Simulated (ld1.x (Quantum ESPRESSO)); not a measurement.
**Pseudopotential generation for Cu: PAW, PBE**

Do these settings give a usable potential? It is generated, then checked for transferability, scattering, ghosts and hardness.

Method: ld1.x (Quantum ESPRESSO) 7.5, PBE, scalar-relativistic.

## Step 1: Settings

The settings as typed:

| Item | Value |
| --- | --- |
| element | copper (Cu, Z = 29) |
| type | PAW |
| frozen core | [Ar] |
| valence charge | 11 |
| reference configuration | 3d10 4s1 4p0 |
| partial waves | 4s (bound): rcut 1.65, rcutus 2.05 bohr; 4s channel at 1.45 Ry: rcut 1.65, rcutus 2.05 bohr; 4p (bound, empty): rcut 2.40, rcutus 3.00 bohr; 4p channel at 1.1 Ry: rcut 2.40, rcutus 3.00 bohr; 3d (bound): rcut 0.75, rcutus 0.90 bohr; 3d channel at -0.05 Ry: rcut 0.75, rcutus 0.90 bohr |
| local potential | all-electron potential smoothed inside 0.70 bohr (lloc = -2) |
| core correction | a·sin(br)/r model core, default radius (core density twice the valence density) |
| augmentation charge | BESSEL, radius 0.70 bohr |

The outer shells as boxes (Hund's rule for the drawing; the calculation is spin-unpolarised):

```
[Ar] core
3d [↑↓][↑↓][↑↓][↑↓][↑↓]
4s [↑ ]
4p [  ][  ][  ]
```

An earlier all-electron run gives the scale for the radii.

All-electron outer shells of the reference configuration (PBE, scalar-relativistic, ld1.x):

| shell | level (eV) | outermost node (bohr) | outermost maximum (bohr) |
| --- | --- | --- | --- |
| 3s | -114.70 | 0.29 | 0.61 |
| 3p | -72.14 | 0.26 | 0.62 |
| 3d | -5.04 | – | 0.60 |
| 4s | -4.61 | 0.89 | 2.27 |
| 4p | -0.70 | 0.97 | 3.65 |

## Step 2: Generating the potential

Contents of Cu.in:

```
 &input
   title='Cu', zed=29., rel=1, dft='PBE', iswitch=3,
   config='[Ar] 3d10 4s1 4p0',
   nld=3, rlderiv=3.25, eminld=-2.0, emaxld=5.0, deld=0.02
 /
 &inputp
   pseudotype=3, lpaw=.true., tm=.true., lloc=-2, rcloc=0.70,
   nlcc=.true.,
   which_augfun='BESSEL', rmatch_augfun=0.70,
   file_pseudopw='Cu.UPF', file_wfcaegen='ae.wfc', file_wfcncgen='nc.wfc', file_beta='beta', file_chi='chi', file_wfcusgen='us.wfc'
 /
6
4S  1  0   1.00   0.00  1.65  2.05  0.0
4S  1  0   0.00   1.45  1.65  2.05  0.0
4P  2  1   0.00   0.00  2.40  3.00  0.0
4P  2  1   0.00   1.10  2.40  3.00  0.0
3D  3  2  10.00   0.00  0.75  0.90  0.0
3D  3  2   0.00  -0.05  0.75  0.90  0.0
 &test
   configts(1)='3d10 4s1 4p0'
 /
```

Launch:

```
ld1.x < Cu.in > Cu.out
```

Output in Cu.out (without the banner and most projector matrices):

```text
     Program LD1 v.7.5
     --------------------------- All-electron run ----------------------------

     Cu
     scalar relativistic calculation

     atomic number is 29.00
     dft =PBE   lsd =0 sic =0 latt =0  beta=0.20 tr2=1.0E-14
     Exchange-correlation= PBE
                           (   1   4   3   4   0   0   0)
     mesh =1199 r(mesh) = 100.25372 a.u. xmin = -7.00 dx = 0.01250
     1 Ry =  13.60569312 eV, c = 137.03599908

     n l     nl                  e(Ry)          e(Ha)          e(eV)
     1 0     1S 1( 2.00)      -650.5489      -325.2745     -8851.1694
     2 0     2S 1( 2.00)       -78.0904       -39.0452     -1062.4738
     2 1     2P 1( 6.00)       -67.3965       -33.6983      -916.9763
     3 0     3S 1( 2.00)        -8.4305        -4.2153      -114.7030
     3 1     3P 1( 6.00)        -5.3024        -2.6512       -72.1430
     3 2     3D 1(10.00)        -0.3703        -0.1851        -5.0378
     4 0     4S 1( 1.00)        -0.3388        -0.1694        -4.6093
     4 1     4P 1( 0.00)        -0.0512        -0.0256        -0.6967

     final scf error:  5.3E-15 reached in  32 iterations

     Etot =   -3309.701531 Ry,   -1654.850765 Ha,  -45030.783357 eV

     Ekin =    3358.932341 Ry,    1679.466170 Ha,   45700.602648 eV
     Encl =   -7969.314771 Ry,   -3984.657386 Ha, -108428.051175 eV
     Eh   =    1435.751702 Ry,     717.875851 Ha,   19534.397054 eV
     Exc  =    -135.070802 Ry,     -67.535401 Ha,   -1837.731883 eV

     normalization and overlap integrals

     s(1S/1S) =  1.000000  <r> =   0.0521  <r2> =    0.0037  r(max) =   0.0341
     s(2S/2S) =  1.000000  <r> =   0.2352  <r2> =    0.0653  r(max) =   0.1960
     s(2P/2P) =  1.000000  <r> =   0.2064  <r2> =    0.0523  r(max) =   0.1585
     s(3S/3S) =  1.000000  <r> =   0.7119  <r2> =    0.5863  r(max) =   0.6112
     s(3P/3P) =  1.000000  <r> =   0.7494  <r2> =    0.6650  r(max) =   0.6189
     s(3D/3D) =  1.000000  <r> =   1.0474  <r2> =    1.5756  r(max) =   0.6036
     s(4S/4S) =  1.000000  <r> =   2.9362  <r2> =   10.2155  r(max) =   2.2710
     s(4P/4P) =  1.000000  <r> =   5.1791  <r2> =   33.4210  r(max) =   3.6517

     ------------------------ End of All-electron run ------------------------

     --------------------- Generating PAW atomic setup --------------------

      Generating local potential from pseudized AE potential:
      Matching radius rcloc =   0.7000
      Enforcing V''(0)=0 (lloc=-2)

      Local pseudo, rcloc= 0.693 Estimated cut-off energy=    64.46 Ry

      Computing core charge for nlcc:

       r > 0.36 : true rho core
       r < 0.36 : rho core = a sin(br)/r    a=  46.85  b=   6.61

      Integrated core pseudo-charge :  10.71
      Wfc-us  4S rcutus= 2.029  Estimated cut-off energy=    10.46 Ry
      Wfc-us  4S rcutus= 2.029  Estimated cut-off energy=    13.54 Ry
      Wfc-us  4P rcutus= 3.027  Estimated cut-off energy=     8.02 Ry
      Wfc-us  4P rcutus= 3.027  Estimated cut-off energy=    11.63 Ry
      Wfc-us  3D rcutus= 0.889  Estimated cut-off energy=   143.42 Ry
      Wfc-us  3D rcutus= 0.889  Estimated cut-off energy=   144.57 Ry

     Required augmentation: BESSEL   radius:    0.700000
     Suggested rho cutoff for augmentation: 201.86 Ry

     Estimated PAW energy = -212.944499 Ryd

     The PAW screened D coefficients
     0.78692     1.05198     0.00000     0.00000     0.00000     0.00000
     1.05198     1.41751     0.00000     0.00000     0.00000     0.00000
     0.00000     0.00000     0.10770     0.19372     0.00000     0.00000
     0.00000     0.00000     0.19372     0.36164     0.00000     0.00000
     0.00000     0.00000     0.00000     0.00000    -2.06423    -1.43147
     0.00000     0.00000     0.00000     0.00000    -1.43147    -0.99228

     The PAW descreened D coefficients (US)
    -0.96499    -1.33393     0.00000     0.00000     0.00000     0.00000
    -1.33393    -1.82476     0.00000     0.00000     0.00000     0.00000
     0.00000     0.00000    -0.67863    -1.08800     0.00000     0.00000
     0.00000     0.00000    -1.08800    -1.81095     0.00000     0.00000
     0.00000     0.00000     0.00000     0.00000     2.38012     1.70696
     0.00000     0.00000     0.00000     0.00000     1.70696     1.22372

     ------------------- End of pseudopotential generation -------------------

     [... the all-electron block is printed once more ...]


     Computing logarithmic derivative in   3.24292
     Computing logarithmic derivative in   3.24292
     Computing the partial wave expansion
     R is outside the sphere for l=    0 j= 0.00
     R is outside the sphere for l=    0 j= 0.00
     R is outside the sphere for l=    1 j= 0.00
     R is outside the sphere for l=    1 j= 0.00
     R is outside the sphere for l=    2 j= 0.00
     R is outside the sphere for l=    2 j= 0.00

     ---------------------- Testing the pseudopotential ----------------------

     Cu
     scalar relativistic calculation

     atomic number is 29.00   valence charge is 11.00
     dft = SLA  PW   PBX  PBC   lsd =0 sic =0 latt =0  beta=0.20 tr2=1.0E-14
     mesh =1199 r(mesh) = 100.25372 xmin = -7.00 dx = 0.01250

     n l     nl             e AE (Ry)        e PS (Ry)    De AE-PS (Ry)
     3 2     3D   1(10.00)       -0.37027       -0.37034        0.00007
     1 0     4S   1( 1.00)       -0.33878       -0.33881        0.00003
     2 1     4P   1( 0.00)       -0.05121       -0.05125        0.00005

     eps = 7.0E-15  iter =  6

     Etot =   -3309.701531 Ry,   -1654.850765 Ha,  -45030.783357 eV
     Etotps =  -212.944526 Ry,    -106.472263 Ha,   -2897.257867 eV

     Ekin =     187.494566 Ry,      93.747283 Ha,    2550.993521 eV
     Encl =    -365.861045 Ry,    -182.930522 Ha,   -4977.793103 eV
     Ehrt =     100.492669 Ry,      50.246335 Ha,    1367.272418 eV
     Ecxc =    -135.070715 Ry,     -67.535358 Ha,   -1837.730703 eV
     (Ecc =     -25.956126 Ry,     -12.978063 Ha,    -353.151083 eV)

     ---------------------- End of pseudopotential test ----------------------
```

Wall time 1.9 s (1 thread of Neoverse-V2, shared host). (Generation and the later configuration tests together.)

Partial waves on a coarse radial grid (AE all-electron, PS pseudo):

| r (bohr) | 4s AE | 4s PS |
| --- | --- | --- |
| 0.150 | 0.1510 | 0.0408 |
| 0.300 | -0.0347 | 0.0830 |
| 0.450 | -0.2270 | 0.1275 |
| 0.600 | -0.2375 | 0.1752 |
| 0.750 | -0.1331 | 0.2261 |
| 0.900 | 0.0121 | 0.2798 |
| 1.050 | 0.1571 | 0.3353 |
| 1.200 | 0.2844 | 0.3910 |
| 1.350 | 0.3885 | 0.4449 |
| 1.500 | 0.4695 | 0.4948 |
| 1.650 | 0.5298 | 0.5385 |
| 1.800 | 0.5723 | 0.5741 |
| 1.950 | 0.5999 | 0.6000 |
| 2.100 | 0.6152 | 0.6152 |
| 2.250 | 0.6206 | 0.6206 |
| 2.400 | 0.6180 | 0.6180 |
| 2.550 | 0.6092 | 0.6092 |
| 2.700 | 0.5954 | 0.5954 |
| 2.850 | 0.5780 | 0.5780 |
| 3.000 | 0.5577 | 0.5577 |
| 3.150 | 0.5355 | 0.5355 |
| 3.300 | 0.5119 | 0.5119 |
| 3.450 | 0.4877 | 0.4877 |
| 3.600 | 0.4630 | 0.4630 |
| 3.750 | 0.4384 | 0.4384 |
| 3.900 | 0.4142 | 0.4142 |

(Continued in part 2 of 2.)
